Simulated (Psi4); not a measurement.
# CH2F3Si (SMILES [CH2][Si](F)(F)F) at UPBE/def2-SVP

Aim: the energy change on altering one bond length of CH2F3Si at UPBE/def2-SVP, from 2 runs. 

Program for the calculation: Psi4 1.11.

2 further runs of the same task are left out: 2 set aside as unsound or not needed.

**1. The molecule**

CH2F3Si has 7 atoms, charge 0, and is taken as a doublet. SMILES: `[CH2][Si](F)(F)F`. The shape is that of a PBE0-D4/def2-TZVP optimisation.

Bond lengths: C1–Si2 1.812 Å, Si2–F3 1.577 Å, Si2–F4 1.578 Å, Si2–F5 1.577 Å, C1–H6 1.084 Å, C1–H7 1.084 Å. Angles: C1–Si2–F3 111.1°, C1–Si2–F4 112.7°, C1–Si2–F5 111.2°, F3–Si2–F4 106.8°, F3–Si2–F5 108.2°, F4–Si2–F5 106.7°, Si2–C1–H6 122.2°, Si2–C1–H7 122.2°, H6–C1–H7 115.6°.

**2. A single-point energy at UPBE/def2-SVP**

job.in reads:

```
memory 2.2 GB

molecule m {
  0 2
  C     -0.691800     0.401700     0.763500
  Si     0.442900    -0.260900    -0.483500
  F      0.009400     0.178500    -1.934200
  F      0.495400    -1.838000    -0.481100
  F      1.916900     0.241300    -0.236600
  H     -1.731100     0.616200     0.542200
  H     -0.380400     0.593100     1.784100
  symmetry c1
  no_reorient
  no_com
}

set basis def2-SVP
set reference uks
set puream true
set e_convergence 1e-09
set d_convergence 1e-08
set scf_type pk
set dft_radial_points 99
set dft_spherical_points 590
set maxiter 100

e_tot, wfn = energy('pbe', return_wfn=True)
```

Started as:

```sh
$ psi4 -n 1 job.in job.out
```

job.out:

```text
[...]
  Running in c1 symmetry.
[...]
  Nuclear repulsion =  252.903389313826551
[...]
  Multiplicity = 2
[...]
  Nalpha       = 25
  Nbeta        = 24
[...]
    Number of basis functions: 84
[...]
   @UKS iter   1:  -627.37602843389664   -2.36983e-01   8.91059e-03 ADIIS/DIIS
[...]
   @UKS iter  13:  -627.61394783490948   -9.09495e-13   1.32765e-09 DIIS
[...]
   @S^2 Observed:                7.529070845E-01
[...]
    Orbital Energies [Eh]
    ---------------------
    Alpha Occupied:
       1A    -65.507288     2A    -24.267286     3A    -24.267206
       4A    -24.266626     5A     -9.939684     6A     -5.150723
       7A     -3.567179     8A     -3.566889     9A     -3.562855
      10A     -1.101109    11A     -1.072004    12A     -1.070846
      13A     -0.647068    14A     -0.510153    15A     -0.448454
      16A     -0.445434    17A     -0.429255    18A     -0.407238
      19A     -0.392028    20A     -0.391943    21A     -0.369863
      22A     -0.364184    23A     -0.351792    24A     -0.343243
      25A     -0.241174
    Alpha Virtual:
[...]
  @UKS Final Energy:  -627.61394783490948
   => Energetics <=
    Nuclear Repulsion Energy =            252.9033893138265512
    One-Electron Energy =               -1374.6471240760906767
    Two-Electron Energy =                 552.2398194369261546
    DFT Exchange-Correlation Energy =     -58.1100325095715746
    Empirical Dispersion Energy =           0.0000000000000000
    VV10 Nonlocal Energy =                  0.0000000000000000
    Total Energy =                       -627.6139478349094816
[...]
 Multipole Moments:
 ------------------------------------------------------------------------------------
     Multipole            Electronic (a.u.)      Nuclear  (a.u.)        Total (a.u.)
 ------------------------------------------------------------------------------------
 L = 1.  Multiply by 2.5417464519 to convert [e a0] to [Debye]
 Dipole X            :        -41.6087209           41.0705517           -0.5381692
 Dipole Y            :         24.4848803          -24.1826363            0.3022441
 Dipole Z            :         45.4328982          -44.8409333            0.5919649
 Magnitude           :                                                    0.8552193
[...]
```

It took 14 s on 1 thread of Intel Xeon 6975P-C (Granite Rapids), shared host; peak memory 1 GiB.

**3. The distorted shape: energy and forces at UPBE/def2-SVP**

ch2f3si.xyz reads:

```xyz
7
CH2F3Si
C     -0.785219     0.344281     0.457323
Si     0.349481    -0.318319    -0.789677
F     -0.084019     0.121081    -2.240377
F      0.401981    -1.895419    -0.787277
F      1.823481     0.183881    -0.542777
H     -1.824519     0.558781     0.236023
H     -0.380400     0.593100     1.784100
```

ch2f3si.py reads:

```python
import psi4

psi4.set_memory('2200 MB')
psi4.set_num_threads(1)
psi4.core.set_output_file('output.dat', False)

with open('ch2f3si.xyz') as f:
    atoms = ''.join(f.readlines()[2:])
mol = psi4.geometry('0 2\n' + atoms + 'symmetry c1\nno_reorient\nno_com')

psi4.set_options({
    'basis': 'def2-SVP',
    'reference': 'uks',
    'puream': True,
    'e_convergence': 1e-09,
    'd_convergence': 1e-08,
    'scf_type': 'pk',
    'dft_radial_points': 99,
    'dft_spherical_points': 590,
    'maxiter': 100,
})

e, wfn = psi4.gradient("pbe", molecule=mol, return_wfn=True)
print('gradient / Eh bohr^-1')
print(e.np.round(6))
print(f'energy = {wfn.energy():.10f} Eh')
```

Started as:

```sh
$ python ch2f3si.py
```

output.dat, shortened:

```text
[...]
  Running in c1 symmetry.
[...]
  Nuclear repulsion =  251.663441561091958
[...]
  Multiplicity = 2
[...]
  Nalpha       = 25
  Nbeta        = 24
[...]
    Number of basis functions: 84
[...]
   @UKS iter   1:  -627.33621482536307   -2.70818e-01   8.89741e-03 ADIIS/DIIS
[...]
   @UKS iter  14:  -627.57993331749412   -2.72848e-12   4.91522e-09 DIIS
[...]
   @S^2 Observed:                7.545744219E-01
[...]
  @UKS Final Energy:  -627.57993331749412
   => Energetics <=
    Nuclear Repulsion Energy =            251.6634415610919575
    One-Electron Energy =               -1372.1868156790069406
    Two-Electron Energy =                 550.9638837630488979
    DFT Exchange-Correlation Energy =     -58.0204429626281026
    Empirical Dispersion Energy =           0.0000000000000000
    VV10 Nonlocal Energy =                  0.0000000000000000
    Total Energy =                       -627.5799333174941239
[...]
 Multipole Moments:
 ------------------------------------------------------------------------------------
     Multipole            Electronic (a.u.)      Nuclear  (a.u.)        Total (a.u.)
 ------------------------------------------------------------------------------------
 L = 1.  Multiply by 2.5417464519 to convert [e a0] to [Debye]
 Dipole X            :        -33.1361911           32.5968081           -0.5393830
 Dipole Y            :         29.6883904          -29.3909331            0.2974573
 Dipole Z            :         73.1824456          -72.6132857            0.5691598
 Magnitude           :                                                    0.8386643
[...]
  -Total Gradient:
     Atom            X                  Y                   Z
    ------   -----------------  -----------------  -----------------
       1       -0.031360342913    -0.014778608099    -0.085031475564
       2        0.012744348797    -0.009606022616    -0.021331180794
       3        0.010004197783    -0.009553558670     0.029940963438
       4       -0.000459780591     0.032976632525    -0.000304390666
       5       -0.030517338908    -0.010515542643    -0.005018188750
       6        0.013374522632    -0.004160837989    -0.002383810152
       7        0.026189017879     0.015783476612     0.084048028182
[...]
```

The script printed:

```text
gradient / Eh bohr^-1
[[-0.03136  -0.014779 -0.085031]
 [ 0.012744 -0.009606 -0.021331]
 [ 0.010004 -0.009554  0.029941]
 [-0.00046   0.032977 -0.000304]
 [-0.030517 -0.010516 -0.005018]
 [ 0.013375 -0.004161 -0.002384]
 [ 0.026189  0.015783  0.084048]]
energy = -627.5799333175 Eh
```

It took 17 s on 1 thread of Intel Xeon 6975P-C (Granite Rapids), shared host; peak memory 1 GiB.

**4. Outcome**

Level: UPBE/def2-SVP.

| quantity | value |
| --- | --- |
| first shape: total energy | -627.61395 Eh |
| first shape: dipole moment | 2.17 D |
| first shape: HOMO energy (highest over α and β) | -6.56 eV |
| first shape: LUMO energy (lowest over α and β) | -4.26 eV |
| first shape: ⟨S²⟩ | 0.753 |
| distorted shape: total energy | -627.57993 Eh |
| distorted shape: dipole moment | 2.13 D |
| distorted shape: HOMO energy (highest over α and β) | -6.56 eV |
| distorted shape: LUMO energy (lowest over α and β) | -4.22 eV |
| distorted shape: ⟨S²⟩ | 0.755 |
| distorted shape: largest force on an atom | 4.722 eV/Å |
| energy change with the C1–H7 bond stretched from 1.084 to 1.409 Å | 0.926 eV |

What this shows: With the C1–H7 bond stretched from 1.084 to 1.409 Å the energy rises by 0.93 eV (89.3 kJ/mol). The first shape isn't relaxed at this level, so the change isn't measured from a minimum.
